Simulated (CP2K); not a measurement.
# SiNH2ClF (SMILES N[Si](F)Cl): IPEA1-xTB

What is the energy change on altering one bond length of SiNH2ClF at IPEA1-xTB? 

Program for the calculation: CP2K 2026.2.

4 further runs of the same task are left out: 4 set aside as unsound or not needed.

**1. The system as given**

The species is SiNH2ClF (6 atoms), meant as a doublet with charge 0. SMILES: `N[Si](F)Cl`. The coordinates come from a PBE0-D4/def2-TZVP relaxation. This is one conformer, not always the lowest.

Bond lengths: N1–Si2 1.704 Å, Si2–F3 1.597 Å, Si2–Cl4 2.056 Å, N1–H5 1.008 Å, N1–H6 1.009 Å. Angles: N1–Si2–F3 106.5°, N1–Si2–Cl4 107.7°, F3–Si2–Cl4 110.2°, Si2–N1–H5 119.8°, Si2–N1–H6 119.7°, H5–N1–H6 112.0°.

**2. Energy and forces at IPEA1-xTB**

Input file molecule.inp:

```
&GLOBAL
  PROJECT_NAME molecule
  RUN_TYPE ENERGY_FORCE
  PRINT_LEVEL MEDIUM
&END GLOBAL

&FORCE_EVAL
  METHOD Quickstep
  &DFT
    MULTIPLICITY 2
    UKS T
    &QS
      METHOD XTB
      EPS_DEFAULT 1.0E-10
      &XTB
        GFN_TYPE TBLITE
        &TBLITE
          METHOD IPEA1
        &END TBLITE
        CHECK_ATOMIC_CHARGES F
      &END XTB
    &END QS
    # cluster boundary conditions
    &POISSON
      PERIODIC NONE
      POISSON_SOLVER ANALYTIC
    &END POISSON
    &SCF
      SCF_GUESS ATOMIC
      EPS_SCF 1.0E-06
      MAX_SCF 150
      ADDED_MOS 2
      &DIAGONALIZATION
        ALGORITHM STANDARD
      &END DIAGONALIZATION
      &MIXING
        METHOD DIRECT_P_MIXING
        ALPHA 0.4
      &END MIXING
      &SMEAR ON
        METHOD FERMI_DIRAC
        ELECTRONIC_TEMPERATURE [K] 300
      &END SMEAR
    &END SCF
    &PRINT
      &MOMENTS
        PERIODIC F
        REFERENCE COM
        MAX_MOMENT 1
      &END MOMENTS
      &MO ON
        ENERGIES T
        OCCUPATION_NUMBERS T
        NDIGITS 6
        &EACH
          QS_SCF 0
        &END EACH
        ADD_LAST NUMERIC
      &END MO
      &HIRSHFELD OFF
      &END HIRSHFELD
    &END PRINT
  &END DFT
  # structure
  &SUBSYS
    &CELL
      ABC 11.4 11.9 9
      PERIODIC NONE
    &END CELL
    &COORD
      UNIT bohr
      N     -0.8569908     1.4197512     0.1003445
      Si     0.8269442    -1.1359144    -0.8991317
      F      3.6862888    -0.6578137    -0.0591484
      Cl    -0.5963976    -4.2677575     0.9085803
      H     -2.7601340     1.3445401     0.1387059
      H     -0.2199641     3.1762517    -0.2768449
    &END COORD
    &TOPOLOGY
      &CENTER_COORDINATES
      &END CENTER_COORDINATES
    &END TOPOLOGY
  &END SUBSYS
  &PRINT
    &FORCES ON
    &END FORCES
  &END PRINT
&END FORCE_EVAL
```

Launch:

```console
$ OMP_NUM_THREADS=1 cp2k.psmp -i molecule.inp -o molecule.out
```

What it wrote:

```text
CP2K| version string:                                       CP2K version 2026.2
[...]
 GLOBAL| Method name                                                        CP2K
[...]
 GLOBAL| Run type                                                   ENERGY_FORCE
[...]
                             - Atoms:                                          6
[...]
                             - Spherical basis functions:                     32
[...]
 Number of electrons:                                                         13
[...]
  *** SCF run converged in    22 steps ***
[...]
  Fermi energy:                                                -0.33811671526271
[...]
 TB_DIPOLE| Moment [Debye]         -1.52275999       1.39287180      -1.16908833
 TB_DIPOLE| Derivative [a.u.]       0.00000000       0.00000000       0.00000000
[...]
 ENERGY| Total FORCE_EVAL ( QS ) energy [hartree]            -16.738701411760427
 FORCES| Atomic forces [hartree/bohr]
 FORCES|   Atom     x               y               z               |f|
 FORCES|      1  1.44311209E-02 -2.15463891E-02 -1.36800003E-02   2.93197296E-02
 FORCES|      2  3.54952884E-04 -2.27120964E-02  3.14161460E-02   3.87677642E-02
 FORCES|      3 -1.65459404E-02 -2.81129135E-03 -6.46264385E-03   1.79843617E-02
 FORCES|      4  1.40903014E-02  2.86861509E-02 -1.82108829E-02   3.67840740E-02
 FORCES|      5 -8.55926400E-03  8.19590800E-03  3.32585410E-03   1.23083392E-02
 FORCES|      6 -3.77117076E-03  1.01877180E-02  3.61152707E-03   1.14479017E-02
 FORCES| Sum     3.12250226E-16  2.08166817E-17 -1.18394877E-16
 FORCES| Total atomic force                                       3.34590622E-16
[...]
```

Wall time 0.3 s (1 thread of Arm Neoverse V1, shared host).

**3. The distorted shape at the same level**

Input file calc.inp:

```
&GLOBAL
  PROJECT_NAME calc
  RUN_TYPE ENERGY_FORCE
  PRINT_LEVEL MEDIUM
&END GLOBAL

&FORCE_EVAL
  METHOD QUICKSTEP
  &DFT
    MULTIPLICITY 2
    UKS T
    &QS
      METHOD XTB
      EPS_DEFAULT 1.0E-10
      &XTB
        GFN_TYPE TBLITE
        &TBLITE
          METHOD IPEA1
        &END TBLITE
        CHECK_ATOMIC_CHARGES F
      &END XTB
    &END QS
    &POISSON
      PERIODIC NONE
      POISSON_SOLVER ANALYTIC
    &END POISSON
    &SCF
      SCF_GUESS ATOMIC
      EPS_SCF 1.0E-06
      MAX_SCF 150
      ADDED_MOS 2
      &DIAGONALIZATION
        ALGORITHM STANDARD
      &END DIAGONALIZATION
      &MIXING
        METHOD DIRECT_P_MIXING
        ALPHA 0.4
      &END MIXING
      &SMEAR ON
        METHOD FERMI_DIRAC
        ELECTRONIC_TEMPERATURE [K] 300
      &END SMEAR
    &END SCF
    &PRINT
      &MOMENTS
        PERIODIC F
        REFERENCE COM
        MAX_MOMENT 1
      &END MOMENTS
      &MO ON
        ENERGIES T
        OCCUPATION_NUMBERS T
        NDIGITS 6
        &EACH
          QS_SCF 0
        &END EACH
        ADD_LAST NUMERIC
      &END MO
      &HIRSHFELD OFF
      &END HIRSHFELD
    &END PRINT
  &END DFT
  &SUBSYS
    &CELL
      ABC 11.4 12 9
      PERIODIC NONE
    &END CELL
    &COORD
      UNIT bohr
      N     -0.9207218     1.2440218     0.1380804
      Si     0.7632131    -1.3116438    -0.8613957
      F      3.6225577    -0.8335431    -0.0214125
      Cl    -0.6601286    -4.4434869     0.9463163
      H     -2.8238650     1.1688107     0.1764418
      H     -0.2199641     3.1762517    -0.2768449
    &END COORD
    &TOPOLOGY
      &CENTER_COORDINATES
      &END CENTER_COORDINATES
    &END TOPOLOGY
  &END SUBSYS
  &PRINT
    &FORCES ON
    &END FORCES
  &END PRINT
&END FORCE_EVAL
```

Launch:

```console
$ OMP_NUM_THREADS=1 cp2k.psmp -i calc.inp -o calc.out
```

What it wrote:

```text
CP2K| version string:                                       CP2K version 2026.2
[...]
 GLOBAL| Method name                                                        CP2K
[...]
 GLOBAL| Run type                                                   ENERGY_FORCE
[...]
                             - Atoms:                                          6
[...]
                             - Spherical basis functions:                     32
[...]
 Number of electrons:                                                         13
[...]
  *** SCF run converged in    21 steps ***
[...]
  Fermi energy:                                                -0.33761614693666
[...]
 TB_DIPOLE| Moment [Debye]         -1.50698151       1.47191756      -1.18179005
 TB_DIPOLE| Derivative [a.u.]       0.00000000       0.00000000       0.00000000
[...]
 ENERGY| Total FORCE_EVAL ( QS ) energy [hartree]            -16.731684309129587
 FORCES| Atomic forces [hartree/bohr]
 FORCES|   Atom     x               y               z               |f|
 FORCES|      1  3.97022432E-02  4.71724653E-02 -2.75056266E-02   6.75134734E-02
 FORCES|      2  5.81111884E-04 -2.05677641E-02  3.13389227E-02   3.74899811E-02
 FORCES|      3 -1.65261334E-02 -2.93645184E-03 -6.50173367E-03   1.80002327E-02
 FORCES|      4  1.40903017E-02  2.87193883E-02 -1.81045096E-02   3.67574909E-02
 FORCES|      5 -7.41345159E-03  1.08817182E-02  2.79797354E-03   1.34610442E-02
 FORCES|      6 -3.04340718E-02 -6.32693558E-02  1.79749737E-02   7.24730557E-02
 FORCES| Sum     8.67361738E-17  1.38777878E-17 -9.71445147E-17
 FORCES| Total atomic force                                       1.30968750E-16
[...]
```

Run time: 0.3 s. Hardware: 1 thread of Arm Neoverse V1, shared host.

**4. Results**

Level: IPEA1-xTB.

| quantity | value |
| --- | --- |
| first shape: total energy | -16.73870 Eh |
| first shape: dipole moment (from atomic charges alone) | 2.37 D |
| first shape: HOMO energy (highest over α and β) | -9.40 eV |
| first shape: LUMO energy (lowest over α and β) | -9.00 eV |
| first shape: largest force on an atom | 1.994 eV/Å |
| distorted shape: total energy | -16.73168 Eh |
| distorted shape: dipole moment (from atomic charges alone) | 2.42 D |
| distorted shape: HOMO energy (highest over α and β) | -9.39 eV |
| distorted shape: LUMO energy (lowest over α and β) | -8.99 eV |
| distorted shape: largest force on an atom | 3.727 eV/Å |
| energy change with the N1–H6 bond stretched from 1.009 to 1.110 Å | 0.191 eV |

In words: With the N1–H6 bond stretched from 1.009 to 1.110 Å the energy rises by 0.19 eV (18.4 kJ/mol). The first shape isn't relaxed at this level, so the change isn't measured from a minimum. The largest force (first shape) is 1.99 eV/Å: the shape isn't a stationary point for this species at this level. The dipole (first shape) comes from point charges on the atoms alone, without atomic dipoles, so it is partial. The dipole (distorted shape) comes from point charges on the atoms alone, without atomic dipoles, so it is partial.
